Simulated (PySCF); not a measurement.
**GeHBr (SMILES [GeH][Br]): r2SCAN/STO-6G**

What is the vertical singlet–triplet gap of GeHBr at r2SCAN/STO-6G? Input form: a Python script.

Program for the calculation: PySCF 2.14.0.

12 further runs of the same task are left out: 3 that didn't finish, 9 set aside as unsound or not needed.

## (1) The structure to begin with

GeHBr: 3 atoms, total charge 0, spin state singlet. SMILES: `[GeH][Br]`. Geometry: relaxed at PBE0-D4/def2-TZVP.

Bond lengths: Ge1–Br2 2.339 Å, Ge1–H3 1.598 Å. Angles: Br2–Ge1–H3 93.3°.

## (2) A single-point energy at r2SCAN/STO-6G

Input file input.py:

```python
from pyscf import gto, dft

mol = gto.M(
    atom=[
    ('Ge', (0.359400, -0.859900, 0.094000)),
    ('Br', (0.673600, 1.417200, 0.525900)),
    ('H', (-1.044000, -0.622200, -0.633200)),
],
    basis='sto-6g',
    charge=0,
    spin=0,
    max_memory=1860,
    verbose=3,
)

calc0 = dft.RKS(mol)
calc0.xc = 'r2scan'
calc0.conv_tol = 1e-10
calc0.grids.level = 5
calc0.kernel()
if not calc0.converged:
    calc0 = calc0.newton().run(calc0.mo_coeff, calc0.mo_occ)

etot = calc0.e_tot
print('E = %.10f Eh' % etot)
```

On the command line:

```bash
OMP_NUM_THREADS=1 python input.py
```

The program printed:

```text
converged SCF energy = -4627.41054541351
E = -4627.4105454135 Eh
```

It took 8.1 s on 1 thread of Arm Neoverse V1, shared host; peak memory 0.25 GiB.

## (3) The triplet

Input file run.py:

```python
from pyscf import gto, dft

system = gto.M(
    atom='''
Ge     0.679168    -1.624975     0.177634
Br     1.272920     2.678120     0.993807
H     -1.972874    -1.175788    -1.196575
''',
    max_memory=1860,
    spin=2,
    basis='sto-6g',
    verbose=3,
    unit='bohr',
)

mf = dft.UKS(system, xc='r2scan')
mf.grids.level = 5
mf.conv_tol = 1e-10
mf.kernel()
if not mf.converged:
    mf = mf.newton().run(mf.mo_coeff, mf.mo_occ)

energy = mf.e_tot
print('E(%s) = %.9f' % ('R2SCAN', energy))
```

On the command line:

```bash
OMP_NUM_THREADS=1 python run.py
```

The program printed:

```text
WARN: HOMO -0.443570973772129 >= LUMO -0.549748909352945

WARN: HOMO 0.0422730560098212 >= LUMO 0.0424230120800598

WARN: HOMO -0.0704124154521435 >= LUMO -0.0947762285385693

WARN: HOMO -0.058856191748111 >= LUMO -0.0904283938704185

WARN: HOMO -0.0709210947124039 >= LUMO -0.0915028945289945

WARN: HOMO -0.0718649800850989 >= LUMO -0.0977026419091783

WARN: HOMO -0.0722536061940632 >= LUMO -0.100546470473832

WARN: HOMO -0.0726616785325455 >= LUMO -0.100924385594887

WARN: HOMO -0.0726603306051827 >= LUMO -0.100720254798812

WARN: HOMO -0.0726744659150304 >= LUMO -0.100750595091146

WARN: HOMO -0.0726722696770565 >= LUMO -0.100747662913495

WARN: HOMO -0.0726732311957165 >= LUMO -0.10075053657968

WARN: HOMO -0.0726731110451344 >= LUMO -0.100750327503929

WARN: HOMO -0.0726731568898959 >= LUMO -0.100750448463644

converged SCF energy = -4627.368265115  <S^2> = 2.0024194  2S+1 = 3.0016125
E(R2SCAN) = -4627.368265115
```

Run time: 15 s. Hardware: 1 thread of Arm Neoverse V1, shared host; peak memory 0.27 GiB.

## (4) Summary of results

Level: r2SCAN/STO-6G.

```
                                        quantity           value
                           singlet: total energy  -4627.41055 Eh
                          singlet: dipole moment          1.08 D
                            singlet: HOMO energy        -1.69 eV
                            singlet: LUMO energy        -0.97 eV
                          singlet: HOMO–LUMO gap         0.71 eV
                           triplet: total energy  -4627.36827 Eh
                          triplet: dipole moment          1.19 D
     triplet: HOMO energy (highest over α and β)        -1.98 eV
                                   triplet: ⟨S²⟩           2.002
vertical energy of the triplet above the singlet        1.151 eV
```

At this shape the triplet lies 1.15 eV (111 kJ/mol) above the singlet. In a minimal basis such a difference can be off by several eV, whatever the method. Mulliken charges (singlet) run from -0.16 on Br2 to +0.29 on Ge1; they depend strongly on the basis.
